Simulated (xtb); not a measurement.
# CH3NO (formamide): GFN0-xTB

Aim: the electronic atomisation energy of CH3NO (formamide) at GFN0-xTB, from 5 runs. 

The calculation is run with xtb 6.7.1 later snapshot.

11 further runs of the same task are left out: 11 set aside as unsound or not needed.

### Step 1. The molecule

CH3NO: 6 atoms, total charge 0, spin state singlet. SMILES: `NC=O`. The coordinates come from a GFN2-xTB relaxation. This is one conformer, not always the lowest.

Bond lengths: N1–C2 1.347 Å, C2–O3 1.201 Å, N1–H4 1.008 Å, N1–H5 1.004 Å, C2–H6 1.106 Å. Angles: N1–C2–O3 124.8°, N1–C2–H6 112.1°, O3–C2–H6 123.1°, C2–N1–H4 118.8°, C2–N1–H5 122.5°, H4–N1–H5 118.7°.

### Step 2. Energy and forces at GFN0-xTB

in.coord

```
$coord angs
     0.1405100    -0.5868700    -0.3265200  N
    -0.1352300     0.5625500     0.3185400  C
    -1.2280300     0.8965200     0.6892700  O
    -0.6139500    -1.2238300    -0.5277500  H
     1.0666200    -0.8266600    -0.6297900  H
     0.7700900     1.1782900     0.4762600  H
$end
```

Run with:

```console
$ xtb in.coord --gfn0 -u 0 --grad | tee xtb.out
```

Log:

```text
* xtb version 6.7.1
[...]
          :  # basis functions                  18          :
[...]
          :  # electrons                        18          :
[...]
 Zeroth order Hamiltonian       ...        0 min,  0.000 sec ( 17.991%)
[...]
         ::                     SUMMARY                     ::
         :::::::::::::::::::::::::::::::::::::::::::::::::::::
         :: total energy              -9.986842938131 Eh    ::
         :: gradient norm              0.012540497561 Eh/a0 ::
         :: HOMO-LUMO gap              4.793459493840 eV    ::
         ::.................................................::
         :: H0 energy                 -9.976935862159 Eh    ::
         :: repulsion energy           0.117308898318 Eh    ::
         :: electrostat energy        -0.102065944590 Eh    ::
         :: -> Gsolv                   0.000000000000 Eh    ::
         ::    -> Gsasa                0.000000000000 Eh    ::
         ::    -> Gshift               0.000000000000 Eh    ::
         :: dispersion energy         -0.000754269648 Eh    ::
         :: short-range corr.         -0.024395760051 Eh    ::
         :: add. restraining           0.000000000000 Eh    ::
         :: total charge               0.000000000000 e     ::
         :::::::::::::::::::::::::::::::::::::::::::::::::::::
[...]
         9        2.0000           -0.4161102             -11.3229 (HOMO)
        10                         -0.2399538              -6.5295 (LUMO)
[...]
          | TOTAL ENERGY               -9.986842938131 Eh   |
          | GRADIENT NORM               0.012540497561 Eh/α |
          | HOMO-LUMO GAP               4.793459493840 eV   |
           -------------------------------------------------
[...]
```

Standard error:

```text
normal termination of xtb
```

It took 0.017 s on 1 thread of Arm Neoverse V2, shared host.

### Step 3. The C atom: the energy at GFN0-xTB

struc.xyz

```xyz
1

C      0.00000000     0.00000000     0.00000000
```

Run the same way, it converges to -1.87986 Eh (log not shown).

### Step 4. The H atom: the energy at GFN0-xTB

geom.xyz

```xyz
1

H      0.00000     0.00000     0.00000
```

Run the same way, it converges to -0.43814 Eh (log not shown).

### Step 5. The N atom: the energy at GFN0-xTB

.CHRG

```
0
```

.UHF

```
3
```

in.coord

```
$coord angs
     0.0000000     0.0000000     0.0000000  N
$end
```

Run the same way, it converges to -2.65700 Eh (log not shown).

### Step 6. The O atom: the energy at GFN0-xTB

in.coord

```
$coord angs
     0.0000000     0.0000000     0.0000000  O
$end
```

Run the same way, it converges to -3.06034 Eh (log not shown).

### Step 7. Summary of results

At GFN0-xTB:

| quantity | value |
| --- | --- |
| molecule: total energy | -9.98684 Eh |
| molecule: dipole moment | 4.53 D |
| molecule: HOMO energy | -11.32 eV |
| molecule: LUMO energy | -6.53 eV |
| molecule: HOMO–LUMO gap | 4.79 eV |
| molecule: dispersion energy | -1.98 kJ/mol |
| molecule: largest force on an atom | 0.314 eV/Å |
| molecule: mean polarisability (D4 model) | 29.5 bohr³ |
| C atom: total energy | -1.87986 Eh |
| C atom: dipole moment | 0.00 D |
| C atom: HOMO energy (partly filled) | -9.80 eV |
| C atom: LUMO energy | -9.80 eV |
| C atom: mean polarisability (D4 model) | 12.3 bohr³ |
| H atom: total energy | -0.43814 Eh |
| H atom: dipole moment | 0.00 D |
| H atom: HOMO energy (partly filled) | -11.92 eV |
| H atom: mean polarisability (D4 model) | 5.0 bohr³ |
| N atom: total energy | -2.65700 Eh |
| N atom: dipole moment | 0.00 D |
| N atom: HOMO energy (partly filled) | -11.54 eV |
| N atom: mean polarisability (D4 model) | 7.5 bohr³ |
| O atom: total energy | -3.06034 Eh |
| O atom: dipole moment | 0.00 D |
| O atom: HOMO energy (partly filled) | -11.84 eV |
| O atom: mean polarisability (D4 model) | 5.2 bohr³ |
| electronic atomisation energy | 29.258 eV |

In words: The method runs without spin polarisation, so open shells lack the exchange term that lowers high spin: such energies come out too high. The largest force (molecule) is 0.31 eV/Å: the shape isn't a stationary point for this species at this level. Taking the molecule apart into free atoms costs 29.26 eV (675 kcal/mol), before zero-point energy and without spin-orbit coupling. Tight-binding and semi-empirical models aren't fitted to free atoms, so this value can be far from the true one.
